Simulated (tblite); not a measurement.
# A workflow on CH6ClNSi2 (SMILES [SiH3]C1N[SiH]1Cl)

We compute energy and gradient (GFN1-xTB), then energy and gradient, then energy and gradient of CH6ClNSi2. The setting varied is the starting guess. Input form: an ASE script.

The calculation is run with tblite 0.8.0.

6 further runs of the same task are left out: 1 that didn't finish, 5 set aside as unsound or not needed.

### Step 1. The structure to begin with

The species is CH6ClNSi2 (11 atoms), meant as a singlet with charge 0. As SMILES, `[SiH3]C1N[SiH]1Cl`. The shape comes from a force field and isn't a relaxed structure.

Bond lengths: Si1–C2 1.796 Å, C2–N3 1.441 Å, C2–Si4 1.819 Å, N3–Si4 1.706 Å, Si4–Cl5 1.967 Å, Si1–H6 1.502 Å, Si1–H7 1.481 Å, Si1–H8 1.535 Å, C2–H9 1.087 Å, N3–H10 1.055 Å, Si4–H11 1.563 Å. Some angles: Si1–C2–N3 120.3°, Si1–C2–Si4 113.2°, N3–C2–Si4 61.8°, C2–N3–Si4 70.0°, C2–Si4–N3 48.1°, C2–Si4–Cl5 118.6°, N3–Si4–Cl5 109.2°, Si1–C2–H9 116.4°, N3–C2–H9 119.3°, Si4–C2–H9 112.4°.

### Step 2. Energy and gradient at GFN1-xTB (run 1)

Contents of input.xyz:

```xyz
11

Si    -0.927600     0.922200    -1.028600
C      0.507700     0.058300    -0.381500
N      0.436500    -1.350400    -0.087000
Si     0.317300    -0.447000     1.355200
Cl     1.936900    -0.735000     2.433500
H     -0.886800     1.136600    -2.514600
H     -2.228900     0.303800    -0.684200
H     -0.966200     2.341900    -0.447100
H      1.475600     0.513700    -0.576500
H      1.402000    -1.766000    -0.002900
H     -1.000900    -1.035100     1.954200
```

Contents of run.py:

```python
import json
import numpy as np
from ase.io import read
from tblite.ase import TBLite
from ase.units import kcal, mol as mol_
from ase.units import Debye

atoms = read("input.xyz")
start = atoms.get_positions()

atoms.calc = TBLite(method="GFN1-xTB", guess="sad")
print(f"Potential energy: {atoms.get_potential_energy() / (kcal / mol_):.6f} kcal/mol")
print(f"Dipole: {np.linalg.norm(atoms.get_dipole_moment()) / Debye:.4f} D")
for a, q in zip(atoms, atoms.get_charges()):
    print(f"{a.symbol}{a.index + 1} {q:+.4f}")
print("Forces (eV/angstrom):")
for a, F in zip(atoms, atoms.get_forces()):
    print(f"{a.symbol:<2} {F[0]:11.6f} {F[1]:11.6f} {F[2]:11.6f}")
json.dump(dict(energy=atoms.get_potential_energy(), forces=atoms.get_forces().tolist(), dipole=atoms.get_dipole_moment().tolist(), charges=atoms.get_charges().tolist(),
               symbols=atoms.get_chemical_symbols(), start=start.tolist(), final=atoms.positions.tolist()), open("results.json", "w"))
```

Started as:

```
$ python run.py
```

Output:

```text
------------------------------------------------------------
  cycle        total energy    energy error   density error
------------------------------------------------------------
      1     -16.41889503958  -1.6557517E+01   5.3025043E-01
      2     -16.50244576652  -8.3550727E-02   2.7246321E-01
      3     -16.49971240877   2.7333578E-03   1.0153887E-01
      4     -16.50285967606  -3.1472673E-03   2.7199968E-02
      5     -16.50539475013  -2.5350741E-03   4.0457122E-03
      6     -16.50543129524  -3.6545111E-05   2.1652535E-03
      7     -16.50544358819  -1.2292949E-05   6.2754094E-04
      8     -16.50544419678  -6.0858962E-07   1.6059179E-04
      9     -16.50544427593  -7.9144368E-08   2.5937248E-05
     10     -16.50544427743  -1.5039170E-09   9.7637170E-06
------------------------------------------------------------

 total:                                   0.016 sec
Potential energy: -10357.322655 kcal/mol
Dipole: 3.2044 D
Si1 +0.2150
C2 +0.0115
N3 -0.4517
Si4 +0.3216
Cl5 -0.0470
H6 -0.0828
H7 -0.0687
H8 -0.1007
H9 +0.0398
H10 +0.1939
H11 -0.0309
Forces (eV/angstrom):
Si   -1.816066    1.868493   -0.927893
C     0.916316    2.238158   -0.739563
N     1.439180   -3.602636   -0.281790
Si   -2.803447   -0.671800    2.417027
Cl    0.841153    0.009326    1.025641
H    -0.103024   -0.146802    0.616396
H     0.460876    0.105087   -0.120604
H     0.045599   -0.936848   -0.436757
H     0.574391   -0.070982   -0.212290
H    -0.908159    0.239383   -1.002065
H     1.353182    0.968621   -0.338102
```

It took 1 s on 1 thread of Intel Xeon at 2.70GHz, shared host.

### Step 3. Energy and gradient at GFN1-xTB (run 2)

Contents of geom.xyz:

```xyz
11

Si    -0.927600     0.922200    -1.028600
C      0.507700     0.058300    -0.381500
N      0.436500    -1.350400    -0.087000
Si     0.317300    -0.447000     1.355200
Cl     1.936900    -0.735000     2.433500
H     -0.886800     1.136600    -2.514600
H     -2.228900     0.303800    -0.684200
H     -0.966200     2.341900    -0.447100
H      1.475600     0.513700    -0.576500
H      1.402000    -1.766000    -0.002900
H     -1.000900    -1.035100     1.954200
```

Contents of xtb_job.py:

```python
"""GFN1-xTB energy and gradient with ASE"""
import json
import numpy as np
from ase.io import read
from tblite.ase import TBLite
from ase.units import kJ, mol as mol_
from ase.units import Debye

molecule = read("geom.xyz")
start = molecule.get_positions()

molecule.calc = TBLite(method="GFN1-xTB", guess="eeq")
print(f"Energy: {molecule.get_potential_energy() / (kJ / mol_):.6f} kJ/mol")
print(f"Dipole: {np.linalg.norm(molecule.get_dipole_moment()) / Debye:.4f} D")
for a, q in zip(molecule, molecule.get_charges()):
    print(f"{a.symbol}{a.index + 1} {q:+.4f}")
print("Forces (eV/angstrom):")
for a, F in zip(molecule, molecule.get_forces()):
    print(f"{a.symbol:<2} {F[0]:11.6f} {F[1]:11.6f} {F[2]:11.6f}")
json.dump(dict(energy=molecule.get_potential_energy(), forces=molecule.get_forces().tolist(), dipole=molecule.get_dipole_moment().tolist(), charges=molecule.get_charges().tolist(),
               symbols=molecule.get_chemical_symbols(), start=start.tolist(), final=molecule.positions.tolist()), open("results.json", "w"))
```

Started as:

```
$ python xtb_job.py
```

Output:

```text
------------------------------------------------------------
  cycle        total energy    energy error   density error
------------------------------------------------------------
      1     -16.48406354313  -1.6622686E+01   4.6608095E-01
      2     -16.50264083595  -1.8577293E-02   2.7961825E-01
      3     -16.49981035091   2.8304850E-03   4.5112616E-02
      4     -16.50482622848  -5.0158776E-03   2.0140098E-02
      5     -16.50537444856  -5.4822008E-04   4.1821169E-03
      6     -16.50544356686  -6.9118303E-05   1.0289663E-03
      7     -16.50544422423  -6.5736759E-07   4.2115444E-04
      8     -16.50544427264  -4.8410655E-08   7.9918515E-05
      9     -16.50544427754  -4.9051074E-09   1.2942348E-05
------------------------------------------------------------

 total:                                   0.008 sec
Energy: -43335.037988 kJ/mol
Dipole: 3.2043 D
Si1 +0.2150
C2 +0.0115
N3 -0.4517
Si4 +0.3216
Cl5 -0.0470
H6 -0.0828
H7 -0.0687
H8 -0.1007
H9 +0.0398
H10 +0.1939
H11 -0.0309
Forces (eV/angstrom):
Si   -1.816034    1.868469   -0.927880
C     0.916291    2.238143   -0.739581
N     1.439175   -3.602618   -0.281811
Si   -2.803517   -0.671802    2.417078
Cl    0.841176    0.009328    1.025642
H    -0.103030   -0.146798    0.616389
H     0.460872    0.105087   -0.120603
H     0.045597   -0.936840   -0.436754
H     0.574407   -0.070981   -0.212293
H    -0.908144    0.239378   -1.002070
H     1.353205    0.968634   -0.338117
```

It took 0.96 s on 1 thread of Intel Xeon at 2.70GHz, shared host.

### Step 4. Energy and forces at GFN1-xTB (run 3)

input.xyz is that of step 2.

Contents of script.py:

```python
# GFN1-xTB energy and gradient with ASE
import json
import numpy as np
from ase.io import read
from tblite.ase import TBLite
from ase.units import Hartree
from ase.units import Debye

molecule = read("input.xyz")
start = molecule.get_positions()

molecule.calc = TBLite(method="GFN1-xTB", multiplicity=1, guess="eeqbc")
print(f"Potential energy: {molecule.get_potential_energy() / Hartree:.6f} Eh")
print(f"Dipole: {np.linalg.norm(molecule.get_dipole_moment()) / Debye:.4f} D")
print("Charges:", np.round(molecule.get_charges(), 4))
print("Forces (eV/angstrom):")
for a, F in zip(molecule, molecule.get_forces()):
    print(f"{a.symbol:<2} {F[0]:11.6f} {F[1]:11.6f} {F[2]:11.6f}")
json.dump(dict(energy=molecule.get_potential_energy(), forces=molecule.get_forces().tolist(), dipole=molecule.get_dipole_moment().tolist(), charges=molecule.get_charges().tolist(),
               symbols=molecule.get_chemical_symbols(), start=start.tolist(), final=molecule.positions.tolist()), open("results.json", "w"))
```

Started as:

```
$ python script.py
```

Output:

```text
------------------------------------------------------------
  cycle        total energy    energy error   density error
------------------------------------------------------------
      1     -16.46029594814  -1.6598918E+01   4.7083039E-01
      2     -16.50388688321  -4.3590935E-02   2.6509994E-01
      3     -16.50054460488   3.3422783E-03   6.3765823E-02
      4     -16.50337533019  -2.8307253E-03   2.7516167E-02
      5     -16.50543592143  -2.0605912E-03   2.1507307E-03
      6     -16.50544389872  -7.9772809E-06   7.5622442E-04
      7     -16.50544419828  -2.9956390E-07   2.7454942E-04
      8     -16.50544427557  -7.7286202E-08   4.5439828E-05
      9     -16.50544427738  -1.8147581E-09   1.2107799E-05
------------------------------------------------------------

 total:                                   0.012 sec
Potential energy: -16.505444 Eh
Dipole: 3.2044 D
Charges: [ 0.215   0.0115 -0.4517  0.3216 -0.047  -0.0828 -0.0687 -0.1007  0.0398
  0.1939 -0.0309]
Forces (eV/angstrom):
Si   -1.816054    1.868490   -0.927900
C     0.916309    2.238164   -0.739569
N     1.439191   -3.602641   -0.281779
Si   -2.803410   -0.671815    2.417035
Cl    0.841128    0.009332    1.025628
H    -0.103026   -0.146802    0.616398
H     0.460870    0.105085   -0.120602
H     0.045597   -0.936844   -0.436754
H     0.574394   -0.070978   -0.212290
H    -0.908173    0.239389   -1.002067
H     1.353174    0.968621   -0.338100
```

Run time: 0.81 s. Hardware: 1 thread of Intel Xeon at 2.70GHz, shared host.

### Step 5. Results

| quantity | value |
| --- | --- |
| run 1, GFN1-xTB: total energy | -16.50544 Eh |
| run 1, GFN1-xTB: dipole moment | 3.20 D |
| run 1, GFN1-xTB: largest force on an atom | 3.890 eV/Å |

Mulliken charges (run 1, GFN1-xTB) run from -0.45 on N3 to +0.32 on Si4. The largest force (run 3, GFN1-xTB) is 3.89 eV/Å: the shape isn't a stationary point for this species at this level. The largest force (run 2, GFN1-xTB) is 3.89 eV/Å: the shape isn't a stationary point for this species at this level. The largest force (run 1, GFN1-xTB) is 3.89 eV/Å: the shape isn't a stationary point for this species at this level. Mulliken charges (run 3, GFN1-xTB) run from -0.45 on N3 to +0.32 on Si4.
